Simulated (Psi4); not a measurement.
**Si5H12 (SMILES [SiH3][Si]([SiH3])([SiH3])[SiH3]): a chain of runs**

Aim: a structure relaxation (singlet Si5H12, PBE0/def2-SVP), then a single-point energy (doublet [Si5H12]+, UPBE0/def2-SVP) of H12Si5. 

Program for the calculation: Psi4 1.11.

### 1 The system as given

Si5H12 has 17 atoms, charge 0, and is taken as a singlet. SMILES: `[SiH3][Si]([SiH3])([SiH3])[SiH3]`. The shape is that of a PBE0-D4/def2-TZVP optimisation. The run starts from this shape.

Bond lengths: Si1–Si2 2.336 Å, Si2–Si3 2.336 Å, Si2–Si4 2.336 Å, Si2–Si5 2.336 Å, Si1–H6 1.488 Å, Si1–H7 1.488 Å, Si1–H8 1.488 Å, Si3–H9 1.488 Å, Si3–H10 1.488 Å, Si3–H11 1.488 Å, Si4–H12 1.488 Å, Si4–H13 1.488 Å, Si4–H14 1.488 Å, Si5–H15 1.488 Å, Si5–H16 1.488 Å, Si5–H17 1.488 Å. Some angles: Si1–Si2–Si3 109.4°, Si1–Si2–Si4 109.5°, Si1–Si2–Si5 109.5°, Si3–Si2–Si4 109.5°, Si3–Si2–Si5 109.4°, Si4–Si2–Si5 109.6°, Si2–Si1–H6 110.2°, Si2–Si1–H7 110.2°, Si2–Si1–H8 110.3°, Si2–Si3–H9 110.2°.

### 2 A structure relaxation at PBE0/def2-SVP (density fitting) (run 1)

calc.in

```
memory 1.6 GB

molecule {
  Si    -0.70505682     2.20455450    -3.75318506
  Si    -0.00359048    -0.00207870     0.00472432
  Si     4.18668823     0.55520154     1.27424233
  Si    -0.78631504    -4.29761515    -0.64212894
  Si    -2.70438706     1.53596939     3.13921304
  H     -0.22525535     4.94881478    -3.37278319
  H      1.01175937     1.26101424    -5.77027872
  H     -3.36409045     1.86383688    -4.60129414
  H      4.66970223    -0.83223539     3.67154889
  H      4.72110278     3.28434400     1.68903721
  H      5.93884229    -0.41649564    -0.69825380
  H     -0.31350556    -5.74079899     1.72399714
  H      0.89591916    -5.30030383    -2.65997849
  H     -3.45952162    -4.69162305    -1.41937329
  H     -5.38609740     1.17767732     2.37444088
  H     -2.26691546     0.17045330     5.55787351
  H     -2.24556155     4.27833995     3.55778737
  units bohr
  symmetry c1
}

set globals {
  basis     def2-SVP
  reference rks
}

result, w = opt("pbe0", return_wfn=True)
print_variables()
```

The run is started by

```bash
$ psi4 -i calc.in -o calc.out -n 1
```

calc.out:

```text
Psi4 1.11 release

gradient() will perform analytic gradient computation.

   => Loading Basis Set <=

    Name: DEF2-SVP
    Role: ORBITAL
    Keyword: BASIS

         ---------------------------------------------------------
                                   SCF
                              RKS Reference
                        1 Threads,   1525 MiB Core
         ---------------------------------------------------------

  ==> Geometry <==

    Molecular point group: c1
    Full point group: C1

    Geometry (in Bohr), charge = 0, multiplicity = 1:

       Center              X                  Y                   Z               Mass
    ------------   -----------------  -----------------  -----------------  -----------------
         SI          -0.702569448825     2.205264975112    -3.757743912145    27.976926534650
         SI          -0.001103108825    -0.001368224888     0.000165467855    27.976926534650
         SI           4.189175601175     0.555912015112     1.269683477855    27.976926534650
[... 13 lines of this table left out ...]
         H           -2.243074178825     4.279050425112     3.553228517855     1.007825032230

  Running in c1 symmetry.

  Rotational constants: A =      0.03454  B =      0.03452  C =      0.03451 [cm^-1]
  Rotational constants: A =   1035.61826  B =   1034.92597  C =   1034.67918 [MHz]
  Nuclear repulsion =  497.685304298915355

  Charge       = 0
  Multiplicity = 1
  Electrons    = 82
  Nalpha       = 41
  Nbeta        = 41

  ==> Algorithm <==

  SCF Algorithm Type is DF.
  DIIS enabled.
  MOM disabled.
  Fractional occupation disabled.
  Guess Type is SAD.
  Energy threshold   = 1.00e-08
  Density threshold  = 1.00e-08
  Integral threshold = 1.00e-12

  ==> Primary Basis <==

  Basis Set: DEF2-SVP
    Blend: DEF2-SVP
    Number of shells: 76
    Number of basis functions: 150
    Number of Cartesian functions: 155
    Spherical Harmonics?: true
    Max angular momentum: 2

  ==> DFT Potential <==

   => LibXC <=

    Version 7.1.2

   => Composite Functional: PBE0 <=

    PBE0 Hyb-GGA Exchange-Correlation Functional

    Deriv               =              1
    GGA                 =           TRUE
    Meta                =          FALSE

    Exchange Hybrid     =           TRUE
    MP2 Hybrid          =          FALSE

   => Exchange Functionals <=

    0.7500   Perdew, Burke & Ernzerhof

   => Exact (HF) Exchange <=

    0.2500               HF

   => Correlation Functionals <=

    1.0000   Perdew, Burke & Ernzerhof

   => LibXC Density Thresholds  <==

    XC_HYB_GGA_XC_PBEH:  1.00E-15

   => Molecular Quadrature <=

    Radial Scheme          =       TREUTLER
    Pruning Scheme         =           NONE
    Nuclear Scheme         =       TREUTLER

    Blocking Scheme        =         OCTREE
    BS radius alpha        =              1
    Pruning alpha          =              1
    Radial Points          =             75
    Spherical Points       =            302
    Total Points           =         361947
    Total Blocks           =           2690
    Max Points             =            256
    Max Functions          =            143
    Weights Tolerance      =       1.00E-15

   => Loading Basis Set <=

    Name: (DEF2-SVP AUX)
    Role: JKFIT
    Keyword: DF_BASIS_SCF

  ==> Integral Setup <==

  DFHelper Memory: AOs need 0.138 GiB; user supplied 0.138 GiB.
  SCF_SUBTYPE=INCORE selected. In-core MEM_DF algorithm will be used.
  Using in-core AOs.

  ==> MemDFJK: Density-Fitted J/K Matrices <==

    J tasked:                   Yes
    K tasked:                   Yes
    wK tasked:                   No
    Memory [MiB]:               141
    Algorithm:                 Core
    Schwarz Cutoff:           1E-12
    Mask sparsity (%):      10.9422
    Fitting Condition:        1E-10

   => Auxiliary Basis Set <=

  Basis Set: (DEF2-SVP AUX)
    Blend: DEF2-UNIVERSAL-JKFIT
    Number of shells: 262
    Number of basis functions: 856
    Number of Cartesian functions: 1015
    Spherical Harmonics?: true
    Max angular momentum: 4

  Cached 50.0% of DFT collocation blocks in 0.494 [GiB].

  Minimum eigenvalue in the overlap matrix is 3.1324481443E-03.
  Reciprocal condition number of the overlap matrix is 6.2254580688E-04.
    Using symmetric orthogonalization.

  ==> Pre-Iterations <==

  SCF Guess: Superposition of Atomic Densities via on-the-fly atomic UHF (no occupation information).

   -------------------------
    Irrep   Nso     Nmo
   -------------------------
     A        150     150
   -------------------------
    Total     150     150
   -------------------------

  ==> Iterations <==

                           Total Energy        Delta E     RMS |[F,P]|

   @DF-RKS iter SAD: -1452.87787654515614   -1.45288e+03   0.00000e+00
   @DF-RKS iter   1: -1453.51755501547200   -6.39678e-01   2.02451e-03 ADIIS/DIIS
   @DF-RKS iter   2: -1453.56099621267822   -4.34412e-02   1.32466e-03 ADIIS/DIIS
   @DF-RKS iter   3: -1453.59013770446199   -2.91415e-02   2.84117e-04 ADIIS/DIIS
   @DF-RKS iter   4: -1453.59163273608124   -1.49503e-03   6.51521e-05 DIIS
   @DF-RKS iter   5: -1453.59170552667592   -7.27906e-05   6.56679e-06 DIIS
   @DF-RKS iter   6: -1453.59170617474547   -6.48070e-07   6.16882e-07 DIIS
   @DF-RKS iter   7: -1453.59170618277017   -8.02470e-09   4.84801e-08 DIIS
   @DF-RKS iter   8: -1453.59170618281405   -4.38831e-11   1.62771e-08 DIIS
   @DF-RKS iter   9: -1453.59170618281587   -1.81899e-12   5.17222e-09 DIIS
  Energy and wave function converged.

  ==> Post-Iterations <==

   Electrons on quadrature grid:
      Ntotal   =   81.9998910257 ; deviation = -1.090e-04

    Orbital Energies [Eh]
    ---------------------

[... 27 lines left out ...]
    Nuclear Repulsion Energy =            497.6853042989153550
[... 2 lines left out ...]
    DFT Exchange-Correlation Energy =     -81.8828314815477825
[... 2 lines left out ...]
    Total Energy =                      -1453.5917061828158694
[... 16 lines left out ...]
 Dipole Z            :          0.0012393           -0.0009828            0.0002565
[... 123 lines left out ...]
	Measures of convergence in internal coordinates in au.
[... 87 lines left out ...]
    Weights Tolerance      =       1.00E-15
[... 53 lines left out ...]
   @DF-RKS iter   1: -1453.59205697473180   -2.55278e-02   3.44055e-05 DIIS
[... 2 lines left out ...]
   @DF-RKS iter   4: -1453.59208383332862   -3.86144e-07   1.57361e-06 DIIS
[... 2 lines left out ...]
  Energy and wave function converged.
[... 16 lines left out ...]
    Nuclear Repulsion Energy =            495.3713562499818863
[... 2 lines left out ...]
    DFT Exchange-Correlation Energy =     -81.8568376990021278
[... 2 lines left out ...]
    Total Energy =                      -1453.5920838746392292
[... 16 lines left out ...]
 Dipole Z            :          0.0014198           -0.0012544            0.0001654
[... 92 lines left out ...]
	Measures of convergence in internal coordinates in au.
[... 76 lines left out ...]
    Weights Tolerance      =       1.00E-15
[... 22 lines left out ...]
   @DF-RKS iter   1: -1453.59209844183692    1.11771e-03   2.88833e-06 DIIS
[... 2 lines left out ...]
   @DF-RKS iter   4: -1453.59209864538889   -4.35625e-09   1.46293e-07 DIIS
[... 2 lines left out ...]
  Energy and wave function converged.
[... 16 lines left out ...]
    Nuclear Repulsion Energy =            495.1390750575989159
[... 2 lines left out ...]
    DFT Exchange-Correlation Energy =     -81.8573713236056193
[... 2 lines left out ...]
    Total Energy =                      -1453.5920986457986146
[... 16 lines left out ...]
 Dipole Z            :          0.0013573           -0.0011885            0.0001687
[... 92 lines left out ...]
	Measures of convergence in internal coordinates in au.
[... 76 lines left out ...]
    Weights Tolerance      =       1.00E-15
[... 22 lines left out ...]
   @DF-RKS iter   1: -1453.59210300146606    1.27771e-04   1.39809e-06 DIIS
[... 2 lines left out ...]
   @DF-RKS iter   4: -1453.59210306941759   -2.82989e-09   3.57560e-08 DIIS
[... 8 lines left out ...]
    Final Occupation by Irrep:
[... 10 lines left out ...]
    One-Electron Energy =               -3000.2325324299599743
[... 2 lines left out ...]
    Empirical Dispersion Energy =           0.0000000000000000
[... 16 lines left out ...]
 Dipole X            :         -0.0001322            0.0001109           -0.0000213
[... 44 lines left out ...]
    Weights Tolerance      =       1.00E-15
[... 54 lines left out ...]
	   Step    Total Energy     Delta E     Max Force     RMS Force      Max Disp      RMS Disp
[... 91 lines left out ...]
                           Total Energy        Delta E     RMS |[F,P]|
[... 3 lines left out ...]
   @DF-RKS iter   2: -1453.59210749890053   -2.46614e-08   1.84987e-07 DIIS
[... 2 lines left out ...]
   @DF-RKS iter   5: -1453.59210749993235   -7.73070e-12   2.53095e-09 DIIS
[... 13 lines left out ...]
  @DF-RKS Final Energy: -1453.59210749993235
[... 5 lines left out ...]
    Two-Electron Energy =                1133.4272312648095067
[... 2 lines left out ...]
    VV10 Nonlocal Energy =                  0.0000000000000000
[... 16 lines left out ...]
 Dipole Y            :         -0.0034198            0.0029375           -0.0004823
[... 91 lines left out ...]
	                                 ==> Convergence Check <==
[... 8 lines left out ...]
	  Convergence Criteria     1.00e-06 *    3.00e-04 *             o    1.20e-03 *             o
[... 91 lines left out ...]
   @DF-RKS iter   0: -1453.59205395761205   -1.45359e+03   1.90950e-05
[... 2 lines left out ...]
   @DF-RKS iter   3: -1453.59210194323600   -2.63003e-09   5.69362e-07 DIIS
[... 2 lines left out ...]
  Energy and wave function converged.
[... 36 lines left out ...]
    Nuclear Repulsion Energy =            495.1015070954983344
[... 2 lines left out ...]
    DFT Exchange-Correlation Energy =     -81.8574018305635320
[... 2 lines left out ...]
    Total Energy =                      -1453.5921019495581277
[... 16 lines left out ...]
 Dipole Z            :          0.0005449           -0.0004667            0.0000782
[... 4 lines left out ...]
	total time  =          8 seconds =       0.13 minutes

         ------------------------------------------------------------
                                   SCF GRAD
         ------------------------------------------------------------

  ==> Geometry <==

    Molecular point group: c1
    Full point group: C1

    Geometry (in Bohr), charge = 0, multiplicity = 1:

       Center              X                  Y                   Z               Mass
    ------------   -----------------  -----------------  -----------------  -----------------
         SI          -0.713823647478     2.214320006674    -3.777951344260    27.976926534650
         SI           0.000367368499     0.000053674429     0.000079624206    27.976926534650
         SI           4.213467055843     0.562113296012     1.273307666592    27.976926534650
[... 13 lines of this table left out ...]
         H           -2.234995279257     4.293178749093     3.592158007252     1.007825032230

  Nuclear repulsion =  495.101507095498334

   => Molecular Quadrature <=

    Radial Scheme          =       TREUTLER
    Pruning Scheme         =           NONE
    Nuclear Scheme         =       TREUTLER

    Blocking Scheme        =         OCTREE
    BS radius alpha        =              1
    Pruning alpha          =              1
    Radial Points          =             75
    Spherical Points       =            302
    Total Points           =         362553
    Total Blocks           =           2702
    Max Points             =            256
    Max Functions          =            142
    Weights Tolerance      =       1.00E-15

  -Total Gradient:
     Atom            X                  Y                   Z
    ------   -----------------  -----------------  -----------------
       1       -0.000008087695    -0.000030420264    -0.000009129045
       2        0.000017142194     0.000055210372    -0.000016279086
       3        0.000016602183    -0.000028495460     0.000021272297
[... 13 lines of this table left out ...]
      17        0.000009358228     0.000005784090    -0.000008209818

	total time  =          3 seconds =       0.05 minutes

    			-----------------------------------------

    			 OPTKING 3.0: for geometry optimizations

    			        with contributions from

    			-----------------------------------------

	                            ===> Fragment 1 <==

	 Z (Atomic Numbers)          Masses                          Geom
	      14.000000            27.976927         -0.71382365  2.21432001 -3.77795134
	      14.000000            27.976927          0.00036737  0.00005367  0.00007962
	      14.000000            27.976927          4.21346706  0.56211330  1.27330767
[... 13 lines of this table left out ...]
	       1.000000             1.007825         -2.23499528  4.29317875  3.59215801

	 - Coordinate -           - BOHR/RAD -       - ANG/DEG -
	 R(1,2)           =         4.436954           2.347935
	 R(1,6)           =         2.826841           1.495900
	 R(1,7)           =         2.826811           1.495884
[... 78 lines of this table left out ...]
	 D(5,2,4,14)      =         1.049916          60.155768

	        --- Internal Coordinate Step in ANG or DEG, aJ/ANG or AJ/DEG ---
	-------------------------------------------------------------------------------
	           Coordinate      Previous         Force          Change          New
	           ----------      --------        ------          ------        ------
	               R(1,2)       2.34794        0.00025        0.00009       2.34803
	               R(1,6)       1.49590       -0.00006       -0.00001       1.49589
	               R(1,7)       1.49588        0.00000        0.00001       1.49589
[... 78 lines of this table left out ...]
	          D(5,2,4,14)      60.15577        0.00000       -0.00278      60.15299
	-------------------------------------------------------------------------------

	                                 ==> Convergence Check <==

	Measures of convergence in internal coordinates in au.

	Criteria marked as inactive (o), active & met (*), and active & unmet ( ).

	----------------------------------------------------------------------------------------------
	   Step    Total Energy     Delta E     Max Force     RMS Force      Max Disp      RMS Disp
	----------------------------------------------------------------------------------------------
	  Convergence Criteria     1.00e-06 *    3.00e-04 *             o    1.20e-03 *             o
	----------------------------------------------------------------------------------------------
	     6   -1453.59210195    5.55e-06      3.04e-05 *    1.21e-05 o    9.93e-04 *    3.52e-04 o  ~
	----------------------------------------------------------------------------------------------

Next Geometry in Ang
	Fragment 1 (Ang)

	   Si  -0.3775068482   1.1719915791  -1.9992573436
	   Si   0.0001034801  -0.0001822790  -0.0000917551
	   Si   2.2295686042   0.2974417295   0.6736751385
[... 13 lines of this table left out ...]
	    H  -1.1831851826   2.2719567418   1.9002665849

    Final optimized geometry and variables:
    Molecular point group: c1
    Full point group: C1

    Geometry (in Bohr), charge = 0, multiplicity = 1:

    SI          -0.713823647478     2.214320006674    -3.777951344260
    SI           0.000367368499     0.000053674429     0.000079624206
    SI           4.213467055843     0.562113296012     1.273307666592
[... 13 lines of this table left out ...]
    H           -2.234995279257     4.293178749093     3.592158007252

  Variable Map:
  ----------------------------------------------------------------------------
  "CURRENT ENERGY"              =>   -1453.592101949558
  "CURRENT REFERENCE ENERGY"    =>   -1453.592101949558
  "DD SOLVATION ENERGY"         =>       0.000000000000
  "DFT FUNCTIONAL TOTAL ENERGY" =>   -1453.592101949558
  "DFT TOTAL ENERGY"            =>   -1453.592101949558
  "DFT VV10 ENERGY"             =>       0.000000000000
  "DFT XC ENERGY"               =>     -81.857401830564
  "GRID ELECTRONS ALPHA"        =>      41.000007106650
  "GRID ELECTRONS BETA"         =>      41.000007106650
  "GRID ELECTRONS TOTAL"        =>      82.000014213299
  "NUCLEAR REPULSION ENERGY"    =>     495.101507095498
  "ONE-ELECTRON ENERGY"         =>   -3000.256289469913
  "OPTIMIZATION ITERATIONS"     =>       6.000000000000
  "PCM POLARIZATION ENERGY"     =>       0.000000000000
  "PE ENERGY"                   =>       0.000000000000
  "SCF ITERATION ENERGY"        =>   -1453.592101949558
  "SCF ITERATIONS"              =>       5.000000000000
  "SCF TOTAL ENERGY"            =>   -1453.592101949558
  "TWO-ELECTRON ENERGY"         =>    1133.420082255420
  "XC GRID RADIAL POINTS"       =>      75.000000000000
  "XC GRID SPHERICAL POINTS"    =>     302.000000000000
  "XC GRID TOTAL POINTS"        =>  362553.000000000000

  Array Variable Map:
  ----------------------------------------------------------------------------
  "CURRENT DIPOLE"              =>       0.000285863272 ... 0.000078165286 1 by 3
  "CURRENT GRADIENT"            =>      -0.000008087695 ... -0.000008209818 17 by 3
  "DFT TOTAL GRADIENT"          =>      -0.000008087695 ... -0.000008209818 17 by 3
  "SCF DIPOLE"                  =>       0.000285863272 ... 0.000078165286 1 by 3
  "SCF TOTAL ENERGIES"          =>   -1453.592053957612 ... -1453.592101949558 1 by 6
  "SCF TOTAL GRADIENT"          =>      -0.000008087695 ... -0.000008209818 17 by 3

    Psi4 run time: 0:01:22.33

[set-up sections that repeat, and orbital energies of the middle runs, are left out above]
```

On the terminal:

```text
Optimizer: Optimization complete!
```

Wall time 83 s (1 thread of Intel Xeon 6975P-C (Granite Rapids), shared host); peak memory 1 GiB.

The path in brief:

```
step  energy from the first frame kept (eV)  largest force (eV/Å)
   0                                 0.0000                0.1508
   1                                -0.0103                0.0376
   2                                -0.0107                0.0075
   3                                -0.0108                0.0023
   4                                -0.0109                0.0015
   5                                -0.0108                0.0031
```

After the run. Bond lengths: Si1–Si2 2.348 Å, Si2–Si3 2.348 Å, Si2–Si4 2.348 Å, Si2–Si5 2.348 Å, Si1–H6 1.496 Å, Si1–H7 1.496 Å, Si1–H8 1.496 Å, Si3–H9 1.496 Å, Si3–H10 1.496 Å, Si3–H11 1.496 Å, Si4–H12 1.496 Å, Si4–H13 1.496 Å, Si4–H14 1.496 Å, Si5–H15 1.496 Å, Si5–H16 1.496 Å, Si5–H17 1.496 Å. Some angles: Si1–Si2–Si3 109.5°, Si1–Si2–Si4 109.4°, Si1–Si2–Si5 109.4°, Si3–Si2–Si4 109.5°, Si3–Si2–Si5 109.5°, Si4–Si2–Si5 109.5°, Si2–Si1–H6 110.2°, Si2–Si1–H7 110.2°, Si2–Si1–H8 110.2°, Si2–Si3–H9 110.2°.

[end of part 1 of 2]
